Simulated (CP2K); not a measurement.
**GFN1-xTB run of CH7FOSiSn (SMILES [F][SnH2][O]C[SiH3])**

What is the energy change on altering one bond length of CH7FOSiSn at GFN1-xTB? 

Program for the calculation: CP2K 2026.2.

2 further runs of the same task are left out: 2 set aside as unsound or not needed.

## (1) The structure to begin with

The species is CH7FOSiSn (12 atoms), meant as a singlet with charge 0. SMILES: `[F][SnH2][O]C[SiH3]`. Geometry: a rough force-field guess. This is one conformer, not always the lowest.

Bond lengths: F1–Sn2 1.881 Å, Sn2–O3 1.989 Å, O3–C4 1.368 Å, C4–Si5 1.829 Å, Sn2–H6 1.764 Å, Sn2–H7 1.758 Å, C4–H8 1.141 Å, C4–H9 1.154 Å, Si5–H10 1.458 Å, Si5–H11 1.442 Å, Si5–H12 1.498 Å. Some angles: F1–Sn2–O3 107.7°, Sn2–O3–C4 110.6°, O3–C4–Si5 116.4°, F1–Sn2–H6 109.7°, F1–Sn2–H7 110.6°, O3–Sn2–H6 110.5°, O3–Sn2–H7 110.0°, O3–C4–H8 110.2°, O3–C4–H9 104.9°, Si5–C4–H8 110.3°.

## (2) The energy at GFN1-xTB

Input file gas.inp:

```
&GLOBAL
  PROJECT gas
  RUN_TYPE ENERGY
  PRINT_LEVEL MEDIUM
&END GLOBAL

&FORCE_EVAL
  METHOD QUICKSTEP
  &DFT
    # Quickstep
    &QS
      METHOD XTB
      EPS_DEFAULT 1.0E-10
      &XTB
        GFN_TYPE TBLITE
        &TBLITE
          METHOD GFN1
        &END TBLITE
        CHECK_ATOMIC_CHARGES F
      &END XTB
    &END QS
    # isolated system
    &POISSON
      PERIODIC NONE
      POISSON_SOLVER ANALYTIC
    &END POISSON
    &SCF
      SCF_GUESS ATOMIC
      EPS_SCF 1.0E-07
      MAX_SCF 150
      ADDED_MOS 2
      &DIAGONALIZATION
        ALGORITHM STANDARD
      &END DIAGONALIZATION
      &MIXING
        METHOD DIRECT_P_MIXING
        ALPHA 0.4
      &END MIXING
      &SMEAR ON
        METHOD FERMI_DIRAC
        ELECTRONIC_TEMPERATURE [K] 300
      &END SMEAR
    &END SCF
    # extra output
    &PRINT
      &MOMENTS
        PERIODIC F
        REFERENCE COM
        MAX_MOMENT 1
      &END MOMENTS
      &MO ON
        ENERGIES T
        OCCUPATION_NUMBERS T
        NDIGITS 6
        &EACH
          QS_SCF 0
        &END EACH
        ADD_LAST NUMERIC
      &END MO
      &HIRSHFELD OFF
      &END HIRSHFELD
    &END PRINT
  &END DFT
  &SUBSYS
    # vacuum box
    &CELL
      ABC 16.1 17.5 15.3
      PERIODIC NONE
    &END CELL
    &COORD
      F     -2.180300     2.383600     0.508500
      Sn    -0.364800     1.894000     0.553900
      O     -0.256800     0.035400     1.252800
      C     -0.517400    -0.868700     0.259100
      Si     0.923000    -1.457300    -0.702000
      H      0.522800     3.001400     1.601100
      H      0.337600     1.972800    -1.056100
      H     -1.322400    -0.463500    -0.441000
      H     -1.027300    -1.756100     0.792800
      H      1.541700    -0.306800    -1.349500
      H      0.512200    -2.459500    -1.654700
      H      1.908800    -2.030400     0.269200
    &END COORD
    &TOPOLOGY
      &CENTER_COORDINATES
      &END CENTER_COORDINATES
    &END TOPOLOGY
  &END SUBSYS
&END FORCE_EVAL
```

The run is started by

```console
$ OMP_NUM_THREADS=1 cp2k.psmp -i gas.inp -o gas.out
```

What it wrote:

```text
CP2K| version string:                                       CP2K version 2026.2
[...]
 GLOBAL| Method name                                                        CP2K
[...]
 GLOBAL| Run type                                                         ENERGY
[...]
                             - Atoms:                                         12
[...]
                             - Spherical basis functions:                     44
[...]
 Number of electrons:                                                         32
[...]
  *** SCF run converged in    15 steps ***
[...]
  Fermi energy:                                                -0.32395785106854
[...]
 TB_DIPOLE| Moment [Debye]          2.11238354       1.30151043      -1.58229915
 TB_DIPOLE| Derivative [a.u.]       0.00000000       0.00000000       0.00000000
[...]
 ENERGY| Total FORCE_EVAL ( QS ) energy [hartree]            -20.041774411458551
[...]
```

Run time: 0.28 s. Hardware: 1 thread of Arm Neoverse V1, shared host.

## (3) The distorted shape, same level

Input file calc.inp:

```
&GLOBAL
    PROJECT calc
    RUN_TYPE ENERGY
    PRINT_LEVEL MEDIUM
&END GLOBAL

&FORCE_EVAL
    METHOD QS
    &DFT
        ! Quickstep
        &QS
            METHOD XTB
            EPS_DEFAULT 1.0E-10
            &XTB
                GFN_TYPE TBLITE
                &TBLITE
                    METHOD GFN1
                &END TBLITE
                CHECK_ATOMIC_CHARGES F
            &END XTB
        &END QS
        ! cluster boundary conditions
        &POISSON
            PERIODIC NONE
            POISSON_SOLVER ANALYTIC
        &END POISSON
        &SCF
            SCF_GUESS ATOMIC
            EPS_SCF 1.0E-07
            MAX_SCF 150
            ADDED_MOS 2
            &DIAGONALIZATION
                ALGORITHM STANDARD
            &END DIAGONALIZATION
            &MIXING
                METHOD DIRECT_P_MIXING
                ALPHA 0.4
            &END MIXING
            &SMEAR ON
                METHOD FERMI_DIRAC
                ELECTRONIC_TEMPERATURE [K] 300
            &END SMEAR
        &END SCF
        &PRINT
            &MOMENTS
                PERIODIC F
                REFERENCE COM
                MAX_MOMENT 1
            &END MOMENTS
            &MO ON
                ENERGIES T
                OCCUPATION_NUMBERS T
                NDIGITS 6
                &EACH
                    QS_SCF 0
                &END EACH
                ADD_LAST NUMERIC
            &END MO
            &HIRSHFELD OFF
            &END HIRSHFELD
        &END PRINT
    &END DFT
    &SUBSYS
        &CELL
            ABC 16.1 17.5 15.3
            PERIODIC NONE
        &END CELL
        &COORD
            F     -2.242181     2.268530     0.573261
            Sn    -0.426681     1.778930     0.618661
            O     -0.318681    -0.079670     1.317561
            C     -0.579281    -0.983770     0.323861
            Si     0.861119    -1.572370    -0.637239
            H      0.460919     2.886330     1.665861
            H      0.275719     1.857730    -0.991339
            H     -1.384281    -0.578570    -0.376239
            H     -1.089181    -1.871170     0.857561
            H      1.541700    -0.306800    -1.349500
            H      0.450319    -2.574570    -1.589939
            H      1.846919    -2.145470     0.333961
        &END COORD
        &TOPOLOGY
            &CENTER_COORDINATES
            &END CENTER_COORDINATES
        &END TOPOLOGY
    &END SUBSYS
&END FORCE_EVAL
```

The run is started by

```console
$ OMP_NUM_THREADS=1 cp2k.psmp calc.inp > calc.out
```

What it wrote:

```text
CP2K| version string:                                       CP2K version 2026.2
[...]
 GLOBAL| Method name                                                        CP2K
[...]
 GLOBAL| Run type                                                         ENERGY
[...]
                             - Atoms:                                         12
[...]
                             - Spherical basis functions:                     44
[...]
 Number of electrons:                                                         32
[...]
  *** SCF run converged in    15 steps ***
[...]
  Fermi energy:                                                -0.32301312449094
[...]
 TB_DIPOLE| Moment [Debye]          2.05480406       1.10764176      -1.52190634
 TB_DIPOLE| Derivative [a.u.]       0.00000000       0.00000000       0.00000000
[...]
 ENERGY| Total FORCE_EVAL ( QS ) energy [hartree]            -20.036296589971546
[...]
```

Run time: 0.28 s. Hardware: 1 thread of Arm Neoverse V1, shared host.

## (4) Results

At GFN1-xTB:

```
                                                           quantity         value
                                          first shape: total energy  -20.04177 Eh
             first shape: dipole moment (from atomic charges alone)        2.94 D
                                           first shape: HOMO energy     -11.30 eV
                                           first shape: LUMO energy      -7.94 eV
                                         first shape: HOMO–LUMO gap       3.36 eV
                                      distorted shape: total energy  -20.03630 Eh
         distorted shape: dipole moment (from atomic charges alone)        2.79 D
                                       distorted shape: HOMO energy     -11.29 eV
                                       distorted shape: LUMO energy      -7.91 eV
                                     distorted shape: HOMO–LUMO gap       3.38 eV
energy change with the Si5–H10 bond stretched from 1.458 to 1.604 Å      0.149 eV
```

With the Si5–H10 bond stretched from 1.458 to 1.604 Å the energy rises by 0.15 eV (3.4 kcal/mol). The first shape isn't relaxed at this level, so the change isn't measured from a minimum. The dipole (first shape) comes from point charges on the atoms alone, without atomic dipoles, so it is partial. The dipole (distorted shape) comes from point charges on the atoms alone, without atomic dipoles, so it is partial.
